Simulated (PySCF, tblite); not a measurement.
# C3H9GaN2: infrared bands, NMR shifts, spin-spin couplings, electronic excitations and core binding energies in gas and solvents

Aim: compute the infrared bands, NMR shifts, spin-spin couplings, electronic excitations and core binding energies of C3H9GaN2 (`CC#[N+][GaH2-][CH2]N`), and see what a dielectric continuum does where one was used.

Computed with tblite 0.8.0 and PySCF 2.14.0, with density-fitted response routines of our own, on a single molecule, in the gas phase or a continuum. Atoms are numbered from 0 throughout.

## (1) The molecule as given

15 atoms, charge 0, multiplicity 1; geometry from: force field or distance geometry start.

Bonds of the start (Å): C0–C1 1.47, C1–N2 1.15, N2–Ga3 1.87, Ga3–C4 1.99, C4–N5 1.46, C0–H6 1.10, C0–H7 1.11, C0–H8 1.11, Ga3–H9 1.62, Ga3–H10 1.61, C4–H11 1.11, C4–H12 1.11, N5–H13 1.04, N5–H14 1.05.

## (2) Optimising the geometry with GFN2-xTB

Job settings and geometry (Å):

```
{"job": {"kind": "relax", "xc": "GFN2-xTB", "basis": "xTB"}, "charge": 0, "multiplicity": 1}
C      3.312200     0.101200    -0.257300
C      1.944100    -0.214200     0.181200
N      0.886500    -0.477400     0.547900
Ga    -0.855400    -0.874800     1.103700
C     -2.175800    -0.131200    -0.185000
N     -1.915400     1.286100    -0.411100
H      3.770800    -0.794700    -0.707200
H      3.265700     0.917000    -1.010900
H      3.913300     0.439300     0.611000
H     -1.035300    -2.481700     1.196000
H     -1.113100    -0.236500     2.562200
H     -3.208700    -0.278600     0.200900
H     -2.071900    -0.679000    -1.140700
H     -2.580600     1.627800    -1.133400
H     -2.140800     1.804800     0.478300
```

The run is started by

```console
> OMP_NUM_THREADS=1 python probes_run.py task.json out
```

The driver reads the jobs from task.json and runs them one after another.

The log of the run:

```text
step      E/eV     max force
  0    -488.89898    2.086
  1    -489.03176    2.283
  2    -489.06297    3.801
  3    -489.16498    0.582
  4    -489.18335    0.429
  5    -489.21208    0.391
  6    -489.23106    0.424
  7    -489.25406    0.381
  8    -489.27133    0.407
  9    -489.28762    0.337
 10    -489.29933    0.222
 11    -489.30568    0.230
 12    -489.31126    0.206
 13    -489.31762    0.194
 14    -489.32260    0.223
 15    -489.32619    0.188
 16    -489.32879    0.117
 17    -489.33086    0.125
 18    -489.33275    0.113
 19    -489.33436    0.135
 20    -489.33599    0.148
 21    -489.33815    0.126
 22    -489.34089    0.172
 23    -489.34362    0.161
 24    -489.34595    0.114
 25    -489.34798    0.119
 26    -489.35008    0.149
 27    -489.35236    0.145
 28    -489.35447    0.121
 29    -489.35659    0.123
 30    -489.35955    0.175
 31    -489.36399    0.247
 32    -489.36920    0.245
 33    -489.37370    0.164
 34    -489.37680    0.117
 35    -489.37865    0.106
 36    -489.38001    0.118
 37    -489.38136    0.108
 38    -489.38267    0.086
 39    -489.38382    0.086
 40    -489.38470    0.083
 41    -489.38538    0.090
 42    -489.38598    0.077
 43    -489.38656    0.065
 44    -489.38709    0.053
 45    -489.38757    0.053
 46    -489.38806    0.069
 47    -489.38888    0.076
 48    -489.38984    0.076
 49    -489.39060    0.050
 50    -489.39099    0.038
 51    -489.39124    0.040
 52    -489.39156    0.048
 53    -489.39202    0.053
 54    -489.39256    0.068
 55    -489.39295    0.052
 56    -489.39318    0.028
 57    -489.39330    0.034
 58    -489.39340    0.033
 59    -489.39352    0.033
 60    -489.39365    0.023
 61    -489.39376    0.024
 62    -489.39387    0.028
 63    -489.39403    0.034
 64    -489.39426    0.040
 65    -489.39457    0.040
 66    -489.39485    0.037
 67    -489.39506    0.036
 68    -489.39523    0.035
 69    -489.39545    0.032
 70    -489.39568    0.035
 71    -489.39585    0.033
 72    -489.39595    0.023
 73    -489.39602    0.019
 74    -489.39609    0.023
 75    -489.39615    0.014
 76    -489.39619    0.015
 77    -489.39622    0.016
 78    -489.39628    0.016
 79    -489.39636    0.024
 80    -489.39647    0.027
 81    -489.39655    0.021
 82    -489.39660    0.016
 83    -489.39663    0.013
 84    -489.39666    0.017
 85    -489.39669    0.015
 86    -489.39671    0.012
 87    -489.39672    0.012
 88    -489.39675    0.016
 89    -489.39681    0.030
 90    -489.39689    0.036
 91    -489.39697    0.026
 92    -489.39703    0.023
 93    -489.39706    0.024
 94    -489.39711    0.029
 95    -489.39720    0.048
 96    -489.39736    0.061
 97    -489.39756    0.054
 98    -489.39772    0.028
 99    -489.39779    0.016
100    -489.39783    0.015
101    -489.39787    0.017
102    -489.39791    0.019
103    -489.39796    0.019
104    -489.39801    0.019
105    -489.39806    0.039
106    -489.39811    0.075
107    -489.39821    0.027
108    -489.39839    0.067
109    -489.39857    0.086
110    -489.39881    0.052
111    -489.39896    0.029
112    -489.39908    0.036
113    -489.39921    0.043
114    -489.39938    0.049
115    -489.39978    0.073
116    -489.40014    0.080
117    -489.40056    0.090
118    -489.40108    0.080
119    -489.40115    0.288
120    -489.40173    0.032
121    -489.40187    0.025
122    -489.40197    0.089
123    -489.40204    0.051
124    -489.40221    0.024
125    -489.40238    0.034
126    -489.40253    0.029
127    -489.40258    0.018
128    -489.40260    0.020
129    -489.40261    0.009
```

Step by step: (not every step is listed)

```csv
step,energy from step 0 (eV),largest force (eV/Å)
0,0.0000,2.0861
1,-0.1328,2.2829
2,-0.1640,3.8008
3,-0.2660,0.5817
4,-0.2844,0.4293
5,-0.3131,0.3912
6,-0.3321,0.4243
7,-0.3551,0.3812
8,-0.3723,0.4066
19,-0.4354,0.1350
30,-0.4606,0.1751
41,-0.4864,0.0899
52,-0.4926,0.0479
63,-0.4950,0.0337
74,-0.4971,0.0229
85,-0.4977,0.0150
96,-0.4984,0.0611
107,-0.4992,0.0268
118,-0.5021,0.0801
124,-0.5032,0.0242
125,-0.5034,0.0342
126,-0.5036,0.0291
127,-0.5036,0.0177
128,-0.5036,0.0205
129,-0.5036,0.0087
```

Distances of close pairs at the start and the end, largest changes first:

```csv
bond,before (Å),after (Å),change (Å)
N2–Ga3,1.871,1.993,+0.122
Ga3–H9,1.620,1.547,-0.072
Ga3–H10,1.613,1.544,-0.068
C0–C1,1.471,1.425,-0.046
N5–H14,1.054,1.020,-0.034
Ga3–C4,1.989,2.021,+0.032
C4–N5,1.459,1.481,+0.022
C0–H7,1.112,1.090,-0.022
```

The final coordinates are the input of the step that follows.

## (3) Infrared spectrum with GFN2-xTB

Job settings and geometry (Å):

```
{"job": {"kind": "ir", "xc": "GFN2-xTB", "basis": "xTB"}, "charge": 0, "multiplicity": 1}
C      2.902056     0.198683    -0.371295
C      1.711314    -0.293926     0.236628
N      0.757367    -0.701869     0.726223
Ga    -1.123554    -1.012135     1.308529
C     -2.020634    -0.205642    -0.313535
N     -1.457126     1.156151    -0.170188
H      3.440206    -0.622060    -0.845875
H      2.636390     0.943254    -1.121814
H      3.536948     0.659370     0.385353
H     -0.992843    -2.523541     1.612556
H     -1.052858    -0.090166     2.545637
H     -3.118648    -0.200935    -0.412142
H     -1.634094    -0.629256    -1.251041
H     -1.722285     1.750024    -0.955307
H     -1.866653     1.580038     0.661912
```

The log of the run:

```text
mode    cm-1     km/mol
  1      14.4      2.17
  2      33.5      0.15
  3      47.1      3.64
  4      93.9      2.30
  5     119.6      4.48
  6     177.9     14.41
  7     211.1     14.07
  8     304.1     53.02
  9     350.7      3.00
 10     359.4      3.68
 11     403.2    113.29
 12     491.2     23.04
 13     529.3     42.25
 14     559.1    172.85
 15     648.4    314.35
 16     735.3    363.12
 17     963.9     57.21
 18     985.2     17.21
 19     989.0     23.30
 20    1008.7     31.30
 21    1027.5      5.17
 22    1047.9      7.67
 23    1217.4     72.06
 24    1278.9     10.30
 25    1355.2     43.53
 26    1393.3     19.67
 27    1395.0     19.74
 28    1473.9      1.42
 29    1559.5     27.15
 30    1686.3    120.26
 31    1758.3    569.75
 32    2363.9    150.22
 33    2803.0     98.24
 34    2877.1     62.17
 35    3012.3      0.21
 36    3014.1      0.46
 37    3016.2      0.93
 38    3304.0     34.67
 39    3327.1     21.93
```

The strongest bands and the atoms that carry them (share of the mass-weighted mode):

```csv
cm⁻¹,km/mol,atoms
403,113.3,"H9 40 %, H10 29 %"
559,172.8,"H9 43 %, H10 29 %, H12 13 %"
648,314.4,"H11 26 %, H12 24 %, H10 18 %, C4 15 %"
735,363.1,"H10 54 %, H9 43 %"
1686,120.3,"H9 51 %, H10 48 %"
1758,569.8,"H10 50 %, H9 48 %"
2364,150.2,"C1 61 %, N2 38 %"
2803,98.2,H11 89 %
```

## (4) Optimising the geometry at PBE0-D3(BJ)/def2-SVP

Job settings and geometry (Å):

```
{"job": {"xc": "PBE0", "basis": "def2-SVP", "d3": "d3bj", "grid": 1, "shake": 0.01, "kind": "geom"}, "charge": 0, "multiplicity": 1}
C      2.922470     0.173130    -0.367110
C      1.705640    -0.298450     0.234470
N      0.737170    -0.704190     0.717570
Ga    -1.090320    -1.009880     1.305000
C     -2.023450    -0.212320    -0.324090
N     -1.461030     1.160970    -0.172570
H      3.449780    -0.624060    -0.845630
H      2.651850     0.948710    -1.126870
H      3.535120     0.664780     0.404700
H     -0.995540    -2.525980     1.622580
H     -1.061720    -0.093080     2.554460
H     -3.112840    -0.200020    -0.405440
H     -1.662380    -0.619040    -1.260640
H     -1.738970     1.752790    -0.948300
H     -1.871100     1.569270     0.662170
```

The log of the run:

```text
step   0  E = -2153.11085568  max force = 0.034392
step   1  E = -2153.12158356  max force = 0.013604
step   2  E = -2153.12333676  max force = 0.007530
step   3  E = -2153.12412492  max force = 0.003155
step   4  E = -2153.12446807  max force = 0.003537
step   5  E = -2153.12502932  max force = 0.004222
step   6  E = -2153.12551714  max force = 0.008966
step   7  E = -2153.12609450  max force = 0.003830
step   8  E = -2153.12682153  max force = 0.003169
step   9  E = -2153.12320414  max force = 0.013337
step  10  E = -2153.12727001  max force = 0.003170
step  11  E = -2153.12749393  max force = 0.001933
step  12  E = -2153.12761194  max force = 0.001107
step  13  E = -2153.12766301  max force = 0.000651
step  14  E = -2153.12767123  max force = 0.000433
optimisation converged
```

It took 2.7 min on 1 thread of Arm Neoverse V2, shared host; peak memory 0.59 GiB.

Along the way: (the energy doesn't fall at every step)

```csv
step,energy from step 0 (eV),largest force component (eV/Å)
0,0.0000,1.7685
1,-0.2919,0.6995
2,-0.3396,0.3872
3,-0.3611,0.1622
4,-0.3704,0.1819
5,-0.3857,0.2171
6,-0.3990,0.4611
7,-0.4147,0.1969
8,-0.4345,0.1630
9,-0.3360,0.6858
10,-0.4467,0.1630
11,-0.4527,0.0994
12,-0.4560,0.0569
13,-0.4574,0.0335
14,-0.4576,0.0223
```

Distances of close pairs at the start and the end, largest changes first:

```csv
bond,before (Å),after (Å),change (Å)
N2–Ga3,1.944,2.143,+0.200
Ga3–H10,1.550,1.586,+0.036
C0–H6,1.069,1.099,+0.030
Ga3–C4,2.040,2.012,-0.028
C4–N5,1.492,1.464,-0.027
Ga3–H9,1.552,1.576,+0.024
C4–H12,1.083,1.104,+0.021
C4–H11,1.092,1.111,+0.018
```

The next job starts from the end point, and lists it.

```csv
at the end point,value
point group (found at 0.08 Å tolerance),C1
"rotational constants (GHz, main isotopes)","3.442, 1.473, 1.093"
dipole moment (D),5.90
```

## (5) NMR shieldings: PBE0/pcSseg-1

Job settings and geometry (Å):

```
{"job": {"kind": "nmr", "xc": "PBE0", "basis": "pcSseg-1"}, "charge": 0, "multiplicity": 1}
C      2.431617     0.437117    -0.451124
C      1.604187    -0.406858     0.377913
N      0.894802    -1.053956     1.019289
Ga    -1.199687    -1.174245     1.458488
C     -1.655376    -0.178144    -0.229185
N     -0.862589     1.042447    -0.391387
H      2.955244    -0.160463    -1.210112
H      1.735488     1.139990    -0.935049
H      3.163980     0.984326     0.158640
H     -1.493379    -2.720719     1.530775
H     -1.209000    -0.311640     2.788922
H     -2.752114    -0.001807    -0.239594
H     -1.451419    -0.852861    -1.078936
H     -1.210425     1.601064    -1.171282
H     -0.970103     1.633546     0.432605
```

With the program's defaults for keys left out, this is: GIAO PBE0/pcSseg-1 NMR shielding, non-relativistic, gas phase.

The log of the run:

```text
coarse grid: 55448 points
cycle   1  E = -2153.1927582732  dE = -1.704e-01  |g| = 1.018e+00  |ddm| = 3.438e+00
cycle   2  E = -2153.0459454849  dE =  1.468e-01  |g| = 1.343e+00  |ddm| = 1.214e+00
cycle   3  E = -2153.2769376265  dE = -2.310e-01  |g| = 3.593e-01  |ddm| = 8.413e-01
cycle   4  E = -2153.3022276689  dE = -2.529e-02  |g| = 9.497e-02  |ddm| = 2.288e-01
cycle   5  E = -2153.3038230994  dE = -1.595e-03  |g| = 1.443e-02  |ddm| = 6.811e-02
cycle   6  E = -2153.3038691326  dE = -4.603e-05  |g| = 5.229e-03  |ddm| = 1.575e-02
cycle   7  E = -2153.3038742520  dE = -5.119e-06  |g| = 8.179e-04  |ddm| = 4.258e-03
final grid: 117248 points
cycle   8  E = -2153.3038564520  dE =  2.681e-08  |g| = 1.038e-03  |ddm| = 1.978e-03
cycle   9  E = -2153.3038560956  dE =  3.563e-07  |g| = 1.732e-03  |ddm| = 1.786e-03
cycle  10  E = -2153.3038566288  dE = -5.331e-07  |g| = 3.701e-04  |ddm| = 1.106e-03
cycle  11  E = -2153.3038566574  dE = -2.866e-08  |g| = 4.620e-05  |ddm| = 2.165e-04
cycle  12  E = -2153.3038566578  dE = -4.070e-10  |g| = 5.455e-06  |ddm| = 3.484e-05
converged SCF energy = -2153.3038566578

GIAO shielding tensors (ppm)
atom      isotropic    diamagn.    paramagn.     s11        s22        s33       span
  0 C      180.195     250.848     -70.653    167.570    174.692    198.323     30.753
  1 C       52.091     269.711    -217.620    -67.679    -54.191    278.143    345.822
  2 N       12.483     339.387    -326.904   -147.500   -119.463    304.413    451.912
  3 Ga    1439.113    2637.675   -1198.562   1382.737   1444.681   1489.921    107.184
  4 C      149.279     248.339     -99.061    123.729    145.338    178.768     55.039
  5 N      233.662     315.864     -82.202    199.174    239.459    262.353     63.179
  6 H       29.303      27.011       2.292     24.821     26.688     36.399     11.577
  7 H       27.447      30.752      -3.305     20.348     28.646     33.348     13.000
  8 H       29.329      26.353       2.976     24.738     26.780     36.468     11.730
  9 H       26.879      28.159      -1.280     20.721     22.410     37.507     16.785
 10 H       26.755      28.809      -2.053     21.047     22.936     36.283     15.236
 11 H       29.024      29.544      -0.520     23.231     28.210     35.630     12.400
 12 H       28.985      32.001      -3.016     25.199     27.801     33.955      8.756
 13 H       30.639      32.022      -1.384     22.591     27.963     41.362     18.772
 14 H       30.967      33.722      -2.755     24.368     29.730     38.805     14.437
```

Run time: 30 s. Hardware: 1 thread of Arm Neoverse V2, shared host; peak memory 0.95 GiB.

Shifts follow as δ = σ(reference) − σ, with reference shieldings (ppm) from runs at the same level and on the same kind of geometry: 1H TMS 31.27, 13C TMS 184.4, 15N NH3 265.7, 71Ga GaH4- 1710. The references are single molecules in the gas phase, so shifts against H2O, NH3, PH3, H3PO4 or CFCl3 are not on the usual liquid scales and can be off by tens of ppm. Shifts against hydride references such as AlH4− lie on their own scale. Atoms listed in one row are averaged.

```csv
atoms,environment,σ (ppm),δ (ppm)
C1,nitrilium-type carbon,52.1,132.3
C4,sp3 CH2 bonded to Ga and N,149.3,35.1
C0,methyl carbon α to a nitrile,180.2,4.2
"H9, H10","hydrogen on a Ga bonded to C, N",26.82,4.45
"H6, H7, H8",hydrogen on a methyl carbon α to a nitrile,28.69,2.57
"H11, H12",hydrogen on an sp3 CH2 bonded to Ga and N,29.00,2.26
"H13, H14",hydrogen on an amine nitrogen,30.80,0.46
N2,donor nitrogen of a Lewis adduct,12.5,253.2
N5,amine nitrogen,233.7,32.0
Ga3,"Ga bonded to C, N, 2 H",1439,271
```

The run also stored atomic charges by several schemes (e):

```csv
atoms,Mulliken,IAO,Hirshfeld,ESP fit
C0,-0.22,-0.45,-0.07,-0.34
C1,0.23,0.26,0.17,0.37
N2,-0.47,-0.18,-0.13,-0.33
Ga3,0.57,0.41,0.29,0.48
C4,-0.43,-0.45,-0.16,-0.07
N5,-0.48,-0.58,-0.23,-0.57
```

Mayer bond orders: C0–C1 1.06, C1–N2 2.76, N2–Ga3 0.24, Ga3–C4 0.79, C4–N5 0.97.

Orbitals, density, ELF and potential are computed afterwards from the orbital file.

Frontier orbitals at PBE0/pcSseg-1, with the share of their density that lies nearest to each atom:

```csv
orbital,energy (eV),lies on
HOMO,-6.50,N5 33 %; C4 21 %; H11 12 %
LUMO,-0.37,C1 38 %; N2 27 %; H7 10 %
```

ELF in a plane through or near 7 of the atoms.

Ten even steps from '0' (0.00) to '9' (1.00):
```
0000000000000000000000000000
0000000000000000000000000000
0000000000000000000000000000
0000000000000588300000000000
0000000000003999800000000000
0000000000004899710264000000
0000000461025788513999400000
0000004999118975868999700000
0000004999407987615997200000
0000024688200223678631000000
0000146228754101553320000000
0000146469228641134111000000
0000012256155384165322100000
0000000025785596112276410000
0000000013568894125898610000
0000000000235541026898400000
0000000000011100014665100000
0000000000000000000000000000
0000000000000000000000000000
0000000000000000000000000000
```
The map spans 11.6 Å across and 9.9 Å up, centred on the molecule. Atoms in the plane (x, y in Å): C0 (-2.5, -0.2), C1 (-1.3, -1.0), N2 (-0.3, -1.6), Ga3 (1.8, -1.2), H7 (-2.2, 0.8), H11 (2.5, 1.2), H13 (0.4, 2.4).

log10 of the density (e/Å³) in the same plane.

Ten even steps from '0' (-4.0) to '9' (1.7):
```
0000000000000000000000000000
0000000000000000000000000000
0000000000001122100000000000
0000000000012344321100000000
0000000000124555432221100000
0000001222235667644443210000
0000123344345677655554320000
0001234565456777766765321000
0012345676545667777665321000
0012456776555556677654321000
0013457887665555666654321000
0013456777877665678754321000
0012345566878776699764321000
0001233445677876567665432100
0000112334566665556654322000
0000001123344444444544321000
0000000012233333333433221000
0000000000011111122222110000
0000000000000000011111000000
0000000000000000000000000000
```
The map spans 11.6 Å across and 9.9 Å up, centred on the molecule. Atoms in the plane (x, y in Å): C0 (-2.5, -0.2), C1 (-1.3, -1.0), N2 (-0.3, -1.6), Ga3 (1.8, -1.2), H7 (-2.2, 0.8), H11 (2.5, 1.2), H13 (0.4, 2.4).

On the surface of density 0.002 e/bohr³ the electrostatic potential runs from -1.19 to 1.67 V.

(Continued in part 2 of 3.)
